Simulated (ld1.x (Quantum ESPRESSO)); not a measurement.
# Pseudopotential generation for Ho: PAW, PBE

Task: generate the file, and judge it by its errors in other configurations, its logarithmic derivatives, its ghosts and its cutoff.

Method: ld1.x (Quantum ESPRESSO) 7.5, PBE, scalar-relativistic.

**1. The atom and the settings**

Typed settings, in words:

| Property | Result |
| --- | --- |
| element | holmium (Ho, Z = 67) |
| type | PAW |
| frozen core | [Kr] 4d10 |
| valence charge | 21 |
| reference configuration | 4f11 5s2 5p6 5d0 6s1 6p0 (charge +1) |
| partial waves | 5s (bound): rcut 1.65, rcutus 1.90 bohr; 6s (bound): rcut 1.65, rcutus 1.90 bohr; 5p (bound): rcut 2.00, rcutus 2.10 bohr; 6p (bound, empty): rcut 2.00, rcutus 2.10 bohr; 5d (bound, empty): rcut 2.70, rcutus 2.90 bohr; 5d channel at -0.1 Ry: rcut 2.70, rcutus 2.90 bohr; 4f (bound): rcut 0.95, rcutus 1.10 bohr; 4f channel at -0.35 Ry: rcut 0.95, rcutus 1.10 bohr |
| local potential | all-electron potential smoothed inside 1.65 bohr (lloc = -2) |
| core correction | Bessel-smoothed model core, default radius (core density twice the valence density) |
| augmentation charge | BG, radius 0.85 bohr |

The outer shells as boxes (Hund's rule for the drawing; the calculation is spin-unpolarised):

```
[Kr] core
4d [↑↓][↑↓][↑↓][↑↓][↑↓]
4f [↑↓][↑↓][↑↓][↑↓][↑ ][↑ ][↑ ]
5s [↑↓]
5p [↑↓][↑↓][↑↓]
5d [  ][  ][  ][  ][  ]
6s [↑ ]
6p [  ][  ][  ]
```

The nodes and maxima of the atom's own shells, from an earlier all-electron run, set the scale for the radii.

All-electron outer shells of the reference configuration (PBE, scalar-relativistic, ld1.x):

| shell | level (eV) | outermost node (bohr) | outermost maximum (bohr) |
| --- | --- | --- | --- |
| 4p | -309.48 | 0.27 | 0.51 |
| 4d | -165.65 | 0.25 | 0.53 |
| 5s | -56.95 | 0.61 | 1.14 |
| 5p | -32.43 | 0.66 | 1.29 |
| 4f | -9.65 | – | 0.53 |
| 6s | -8.95 | 1.54 | 3.18 |
| 5d | -6.77 | 0.75 | 2.00 |
| 6p | -5.45 | 1.86 | 4.14 |

**2. Generation**

File Ho.in:

```
 &input
   title='Ho', zed=67., rel=1, dft='PBE', iswitch=3,
   config='[Xe] 4f11 5d0 6s1 6p0',
   nld=4, rlderiv=3.15, eminld=-6.0, emaxld=5.0, deld=0.02
 /
 &inputp
   pseudotype=3, lpaw=.true., tm=.true., lloc=-2, rcloc=1.65,
   nlcc=.true., new_core_ps=.true.,
   which_augfun='BG', rmatch_augfun=0.85,
   file_pseudopw='Ho.UPF', file_wfcaegen='ae.wfc', file_wfcncgen='nc.wfc', file_beta='beta', file_chi='chi', file_wfcusgen='us.wfc'
 /
8
5S  1  0   2.00   0.00  1.65  1.90  0.0
6S  2  0   1.00   0.00  1.65  1.90  0.0
5P  2  1   6.00   0.00  2.00  2.10  0.0
6P  3  1   0.00   0.00  2.00  2.10  0.0
5D  3  2   0.00   0.00  2.70  2.90  0.0
5D  3  2   0.00  -0.10  2.70  2.90  0.0
4F  4  3  11.00   0.00  0.95  1.10  0.0
4F  4  3   0.00  -0.35  0.95  1.10  0.0
 &test
   configts(1)='4f11 5s2 5p6 5d0 6s1 6p0'
 /
```

Run with:

```bash
$ ld1.x < Ho.in > Ho.out
```

What the program wrote to Ho.out (without the banner and most projector matrices):

```text
     Program LD1 v.7.5
     --------------------------- All-electron run ----------------------------

     Ho
     scalar relativistic calculation

     atomic number is 67.00
     dft =PBE   lsd =0 sic =0 latt =0  beta=0.20 tr2=1.0E-14
     Exchange-correlation= PBE
                           (   1   4   3   4   0   0   0)
     mesh =1265 r(mesh) =  99.01857 a.u. xmin = -7.00 dx = 0.01250
     1 Ry =  13.60569312 eV, c = 137.03599908

     n l     nl                  e(Ry)          e(Ha)          e(eV)
     1 0     1S 1( 2.00)     -4079.7254     -2039.8627    -55507.4919
     2 0     2S 1( 2.00)      -682.7895      -341.3948     -9289.8245
     2 1     2P 1( 6.00)      -604.8912      -302.4456     -8229.9639
     3 0     3S 1( 2.00)      -152.8655       -76.4327     -2079.8410
     3 1     3P 1( 6.00)      -129.0655       -64.5327     -1756.0251
     4 0     4S 1( 2.00)       -30.5761       -15.2881      -416.0095
     4 1     4P 1( 6.00)       -22.7462       -11.3731      -309.4777
     3 2     3D 1(10.00)       -98.8905       -49.4452     -1345.4733
     5 0     5S 1( 2.00)        -4.1859        -2.0929       -56.9521
     5 1     5P 1( 6.00)        -2.3833        -1.1917       -32.4270
     4 2     4D 1(10.00)       -12.1749        -6.0874      -165.6478
     4 3     4F 1(11.00)        -0.7093        -0.3546        -9.6499
     5 2     5D 1( 0.00)        -0.4973        -0.2487        -6.7662
     6 0     6S 1( 1.00)        -0.6579        -0.3289        -8.9510
     6 1     6P 1( 0.00)        -0.4008        -0.2004        -5.4530

     final scf error:  3.5E-15 reached in  27 iterations

     Etot =  -25232.240386 Ry,  -12616.120193 Ha, -343302.119493 eV

     Ekin =   27291.604215 Ry,   13645.802107 Ha,  371321.191780 eV
     Encl =  -61808.081924 Ry,  -30904.040962 Ha, -840941.795182 eV
     Eh   =    9824.453717 Ry,    4912.226859 Ha,  133668.502376 eV
     Exc  =    -540.216393 Ry,    -270.108197 Ha,   -7350.018466 eV

     normalization and overlap integrals

     s(1S/1S) =  1.000000  <r> =   0.0207  <r2> =    0.0006  r(max) =   0.0132
     s(2S/2S) =  1.000000  <r> =   0.0881  <r2> =    0.0092  r(max) =   0.0749
     s(2P/2P) =  1.000000  <r> =   0.0781  <r2> =    0.0074  r(max) =   0.0605
     s(3S/3S) =  1.000000  <r> =   0.2298  <r2> =    0.0604  r(max) =   0.2113
     s(3P/3P) =  1.000000  <r> =   0.2289  <r2> =    0.0607  r(max) =   0.2086
     s(4S/4S) =  1.000000  <r> =   0.5188  <r2> =    0.3039  r(max) =   0.4821
     s(4P/4P) =  1.000000  <r> =   0.5501  <r2> =    0.3443  r(max) =   0.5068
     s(3D/3D) =  1.000000  <r> =   0.2079  <r2> =    0.0507  r(max) =   0.1687
     s(5S/5S) =  1.000000  <r> =   1.2766  <r2> =    1.8365  r(max) =   1.1420
     s(5P/5P) =  1.000000  <r> =   1.5176  <r2> =    2.6254  r(max) =   1.2941
     s(4D/4D) =  1.000000  <r> =   0.5965  <r2> =    0.4132  r(max) =   0.5261
     s(4F/4F) =  1.000000  <r> =   0.8498  <r2> =    0.9995  r(max) =   0.5261
     s(5D/5D) =  1.000000  <r> =   2.7985  <r2> =    9.5238  r(max) =   2.0043
     s(6S/6S) =  1.000000  <r> =   3.6721  <r2> =   15.1963  r(max) =   3.1829
     s(6P/6P) =  1.000000  <r> =   4.7919  <r2> =   25.8783  r(max) =   4.1384

     ------------------------ End of All-electron run ------------------------

     --------------------- Generating PAW atomic setup --------------------

      Generating local potential from pseudized AE potential:
      Matching radius rcloc =   1.6500
      Enforcing V''(0)=0 (lloc=-2)

      Local pseudo, rcloc= 1.641 Estimated cut-off energy=    11.79 Ry

      Computing core charge for nlcc:

       r > 0.71 : true rho core
      Core charge pseudized with two Bessel functions
      Integrated core pseudo-charge :  27.27
      Wfc-us  5S rcutus= 1.907  Estimated cut-off energy=    14.84 Ry
      Wfc-us  6S rcutus= 1.907  Estimated cut-off energy=    29.29 Ry
      Wfc-us  5P rcutus= 2.107  Estimated cut-off energy=    18.74 Ry
      Wfc-us  6P rcutus= 2.107  Estimated cut-off energy=    32.70 Ry
      Wfc-us  5D rcutus= 2.916  Estimated cut-off energy=    13.42 Ry
      Wfc-us  5D rcutus= 2.916  Estimated cut-off energy=    15.50 Ry
      Wfc-us  4F rcutus= 1.100  Estimated cut-off energy=   130.36 Ry
      Wfc-us  4F rcutus= 1.100  Estimated cut-off energy=   133.15 Ry

     Required augmentation: BG   radius:    0.850000
     Message from routine us2paw:
     WARNING: using Bloechl style augmentation functions is not a good idea, as analytical overlap are not implemented in pwscf: use BESSEL or GAUSS instead.
     Message from routine us2paw:
     WARNING: using Bloechl style augmentation functions is not a good idea, as analytical overlap are not implemented in pwscf: use BESSEL or GAUSS instead.
     Message from routine us2paw:
     WARNING: using Bloechl style augmentation functions is not a good idea, as analytical overlap are not implemented in pwscf: use BESSEL or GAUSS instead.
     Message from routine us2paw:
     WARNING: using Bloechl style augmentation functions is not a good idea, as analytical overlap are not implemented in pwscf: use BESSEL or GAUSS instead.
     [... 1 repeated line left out ...]
     WARNING: using Bloechl style augmentation functions is not a good idea, as analytical overlap are not implemented in pwscf: use BESSEL or GAUSS instead.
     [... 1 repeated line left out ...]
     WARNING: using Bloechl style augmentation functions is not a good idea, as analytical overlap are not implemented in pwscf: use BESSEL or GAUSS instead.
     [... 1 repeated line left out ...]
     WARNING: using Bloechl style augmentation functions is not a good idea, as analytical overlap are not implemented in pwscf: use BESSEL or GAUSS instead.
     [... 1 repeated line left out ...]
     WARNING: using Bloechl style augmentation functions is not a good idea, as analytical overlap are not implemented in pwscf: use BESSEL or GAUSS instead.
     [... 1 repeated line left out ...]
     WARNING: using Bloechl style augmentation functions is not a good idea, as analytical overlap are not implemented in pwscf: use BESSEL or GAUSS instead.
     [... 1 repeated line left out ...]
     WARNING: using Bloechl style augmentation functions is not a good idea, as analytical overlap are not implemented in pwscf: use BESSEL or GAUSS instead.
     [... 1 repeated line left out ...]
     WARNING: using Bloechl style augmentation functions is not a good idea, as analytical overlap are not implemented in pwscf: use BESSEL or GAUSS instead.
     [... 1 repeated line left out ...]
     WARNING: using Bloechl style augmentation functions is not a good idea, as analytical overlap are not implemented in pwscf: use BESSEL or GAUSS instead.
     [... 1 repeated line left out ...]
     WARNING: using Bloechl style augmentation functions is not a good idea, as analytical overlap are not implemented in pwscf: use BESSEL or GAUSS instead.
     [... 1 repeated line left out ...]
     WARNING: using Bloechl style augmentation functions is not a good idea, as analytical overlap are not implemented in pwscf: use BESSEL or GAUSS instead.
     [... 1 repeated line left out ...]
     WARNING: using Bloechl style augmentation functions is not a good idea, as analytical overlap are not implemented in pwscf: use BESSEL or GAUSS instead.
     [... 1 repeated line left out ...]
     WARNING: using Bloechl style augmentation functions is not a good idea, as analytical overlap are not implemented in pwscf: use BESSEL or GAUSS instead.
     [... 1 repeated line left out ...]
     WARNING: using Bloechl style augmentation functions is not a good idea, as analytical overlap are not implemented in pwscf: use BESSEL or GAUSS instead.
     [... 1 repeated line left out ...]
     WARNING: using Bloechl style augmentation functions is not a good idea, as analytical overlap are not implemented in pwscf: use BESSEL or GAUSS instead.
     [... 1 repeated line left out ...]
     WARNING: using Bloechl style augmentation functions is not a good idea, as analytical overlap are not implemented in pwscf: use BESSEL or GAUSS instead.
     [... 1 repeated line left out ...]
     WARNING: using Bloechl style augmentation functions is not a good idea, as analytical overlap are not implemented in pwscf: use BESSEL or GAUSS instead.
     [... 1 repeated line left out ...]
     WARNING: using Bloechl style augmentation functions is not a good idea, as analytical overlap are not implemented in pwscf: use BESSEL or GAUSS instead.
     [... 1 repeated line left out ...]
     WARNING: using Bloechl style augmentation functions is not a good idea, as analytical overlap are not implemented in pwscf: use BESSEL or GAUSS instead.
     [... 1 repeated line left out ...]
     WARNING: using Bloechl style augmentation functions is not a good idea, as analytical overlap are not implemented in pwscf: use BESSEL or GAUSS instead.
     [... 1 repeated line left out ...]
     WARNING: using Bloechl style augmentation functions is not a good idea, as analytical overlap are not implemented in pwscf: use BESSEL or GAUSS instead.
     [... 1 repeated line left out ...]
     WARNING: using Bloechl style augmentation functions is not a good idea, as analytical overlap are not implemented in pwscf: use BESSEL or GAUSS instead.
     [... 1 repeated line left out ...]
     WARNING: using Bloechl style augmentation functions is not a good idea, as analytical overlap are not implemented in pwscf: use BESSEL or GAUSS instead.
     [... 1 repeated line left out ...]
     WARNING: using Bloechl style augmentation functions is not a good idea, as analytical overlap are not implemented in pwscf: use BESSEL or GAUSS instead.
     [... 1 repeated line left out ...]
     WARNING: using Bloechl style augmentation functions is not a good idea, as analytical overlap are not implemented in pwscf: use BESSEL or GAUSS instead.
     [... 1 repeated line left out ...]
     WARNING: using Bloechl style augmentation functions is not a good idea, as analytical overlap are not implemented in pwscf: use BESSEL or GAUSS instead.
     Gaussians generated with zeta:    45.761246

     Estimated PAW energy = -829.145537 Ryd

     The PAW screened D coefficients
     5.31323     2.09880     0.00000     0.00000     0.00000     0.00000
     0.00000     0.00000
     2.09880     0.77008     0.00000     0.00000     0.00000     0.00000
     0.00000     0.00000
     0.00000     0.00000     0.59443     0.34783     0.00000     0.00000
     0.00000     0.00000
     0.00000     0.00000     0.34783     0.10434     0.00000     0.00000
     0.00000     0.00000
     0.00000     0.00000     0.00000     0.00000    -0.05397    -0.02557
     0.00000     0.00000
     0.00000     0.00000     0.00000     0.00000    -0.02557    -0.00563
     0.00000     0.00000
     0.00000     0.00000     0.00000     0.00000     0.00000     0.00000
    -7.21165    -4.01826
     0.00000     0.00000     0.00000     0.00000     0.00000     0.00000
    -4.01826    -2.23932

     The PAW descreened D coefficients (US)
   -13.60943    -5.86074     0.00000     0.00000     0.00000     0.00000
     0.00000     0.00000
    -5.86074    -2.60887     0.00000     0.00000     0.00000     0.00000
     0.00000     0.00000
     0.00000     0.00000    -1.89023    -1.99058     0.00000     0.00000
     0.00000     0.00000
     0.00000     0.00000    -1.99058    -1.13287     0.00000     0.00000
     0.00000     0.00000
     0.00000     0.00000     0.00000     0.00000     3.70073     2.89898
     0.00000     0.00000
     0.00000     0.00000     0.00000     0.00000     2.89898     2.25653
     0.00000     0.00000
     0.00000     0.00000     0.00000     0.00000     0.00000     0.00000
     2.53339     1.66760
     0.00000     0.00000     0.00000     0.00000     0.00000     0.00000
     1.66760     1.07758

     ------------------- End of pseudopotential generation -------------------

     [... the all-electron block is printed once more ...]


     Computing logarithmic derivative in   3.16318
     Computing logarithmic derivative in   3.16318
     Computing the partial wave expansion
     R is outside the sphere for l=    0 j= 0.00
     R is outside the sphere for l=    0 j= 0.00
     R is outside the sphere for l=    1 j= 0.00
     R is outside the sphere for l=    1 j= 0.00
     R is outside the sphere for l=    2 j= 0.00
     R is outside the sphere for l=    2 j= 0.00
     R is outside the sphere for l=    3 j= 0.00
     R is outside the sphere for l=    3 j= 0.00

     ---------------------- Testing the pseudopotential ----------------------

     Ho
     scalar relativistic calculation

     atomic number is 67.00   valence charge is 21.00
     dft = SLA  PW   PBX  PBC   lsd =0 sic =0 latt =0  beta=0.20 tr2=1.0E-14
     mesh =1265 r(mesh) =  99.01857 xmin = -7.00 dx = 0.01250

     n l     nl             e AE (Ry)        e PS (Ry)    De AE-PS (Ry)
     4 3     4F   1(11.00)       -0.70925       -0.70932        0.00007
     1 0     5S   1( 2.00)       -4.18590       -4.18588       -0.00002
     2 1     5P   1( 6.00)       -2.38334       -2.38336        0.00002
     3 2     5D   1( 0.00)       -0.49731       -0.49733        0.00003
     2 0     6S   1( 1.00)       -0.65789       -0.65789        0.00000
     3 1     6P   1( 0.00)       -0.40079       -0.40079        0.00001

     eps = 4.1E-15  iter = 16

     Etot =  -25232.240386 Ry,  -12616.120193 Ha, -343302.119493 eV
     Etotps =  -829.145542 Ry,    -414.572771 Ha,  -11281.099799 eV

     Ekin =     636.108813 Ry,     318.054407 Ha,    8654.701309 eV
     Encl =   -1241.646845 Ry,    -620.823422 Ha,  -16893.465936 eV
     Ehrt =     316.608772 Ry,     158.304386 Ha,    4307.681790 eV
     Ecxc =    -540.216283 Ry,    -270.108141 Ha,   -7350.016962 eV
     (Ecc =    -110.278921 Ry,     -55.139460 Ha,   -1500.421155 eV)

     ---------------------- End of pseudopotential test ----------------------
```

Run time: 3.5 s. Hardware: 1 thread, shared host. This counts the later configuration tests of the new file too.

Partial waves on a coarse radial grid (AE all-electron, PS pseudo):

```csv
r (bohr),5d AE,5d PS
0.145,0.1529,0.0009
0.290,-0.0935,0.0067
0.435,-0.2406,0.0217
0.580,-0.1782,0.0489
0.725,-0.0245,0.0896
0.870,0.1400,0.1432
1.015,0.2829,0.2073
1.160,0.3960,0.2780
1.305,0.4801,0.3506
1.450,0.5393,0.4201
1.595,0.5783,0.4818
1.740,0.6016,0.5320
1.885,0.6128,0.5687
2.030,0.6148,0.5910
2.175,0.6099,0.5998
2.320,0.6001,0.5975
2.465,0.5866,0.5869
2.610,0.5704,0.5710
2.755,0.5523,0.5525
2.900,0.5329,0.5329
3.045,0.5126,0.5126
3.190,0.4918,0.4918
3.335,0.4707,0.4707
3.480,0.4496,0.4496
3.625,0.4285,0.4285
3.770,0.4076,0.4076
```

(Continued in part 2 of 2.)
